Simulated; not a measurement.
# Al: the cost of one run

Computed with an electronic-structure code (DFT PBEsol, scalar-relativistic, plane waves, PAW, unless a step's input says otherwise).

3 further runs of the same task are left out: 2 that didn't finish, 1 set aside as unsound or not needed.

**1. The structure to begin with**

The structure is orthorhombic, space group Cmce (No. 64). The conventional cell has a = 4.472 Å, b = 7.594 Å, c = 4.492 Å, α = 90.00°, β = 90.00°, γ = 90.00°. Ga (site symmetry m) has 7 Ga at 2.48 to 2.76 Å as nearest neighbours.

As a file:

```cif
data_structure
_symmetry_space_group_name_H-M 'Cmce'
_symmetry_Int_Tables_number 64
_cell_length_a 4.4720
_cell_length_b 7.5937
_cell_length_c 4.4921
_cell_angle_alpha 90.000
_cell_angle_beta 90.000
_cell_angle_gamma 90.000
_cell_volume 152.54
loop_
_atom_site_label
_atom_site_type_symbol
_atom_site_symmetry_multiplicity
_atom_site_Wyckoff_symbol
_atom_site_fract_x
_atom_site_fract_y
_atom_site_fract_z
_atom_site_occupancy
Ga1 Ga 8 f 0.50000 0.84401 0.41664 1
```

It goes back to an entry of the Materials Project, which need not be the stable form.

This cell was relaxed beforehand with the same method: volume 19.07 Å³/atom, gap on the mesh none (metal).

(A quick probe on a coarse mesh, which set the mesh and smearing, is not shown.)

**3. Full relaxation (Al, the other end member)**

input.yaml

```yaml
crystal:
  lattice:
    - [2.2238022818, -3.776148426, 0.0]
    - [2.2238022818, 3.776148426, 0.0]
    - [0.0, 0.0, 4.467594036]
  atoms:
    - { symbol: Al, position: [0.655987321, 0.344012679, 0.4166400729] }
    - { symbol: Al, position: [0.844012679, 0.155987321, 0.9166400729] }
    - { symbol: Al, position: [0.344012679, 0.655987321, 0.5833599271] }
    - { symbol: Al, position: [0.155987321, 0.844012679, 0.0833599271] }
basis:
  ecutwfc: 420
kpoints:
  mp_grid: { grid: [12, 12, 10] }
hamiltonian:
  xc: pbesol
scf:
  occupations: { method: gaussian, width: 0.1 }
output:
  forces: true
  stress: true
  eigenvalues: true
relax:
  adjacent_minimum: "off"
  f_tol: 0.01
  max_steps: 60
  cell: { stress_tol: 0.1 }
```

The run is started by

```console
$ dft run input.yaml --threads 1 --pin off --max-ram 2560MiB --backend cpu --events-out ev --progress --plain --runs-dir out
```

Q: Estimate wall time and peak memory on 1 thread of Intel Xeon 6975P-C (Granite Rapids), shared host.

About 52 s, with a peak of 0.6 GiB.
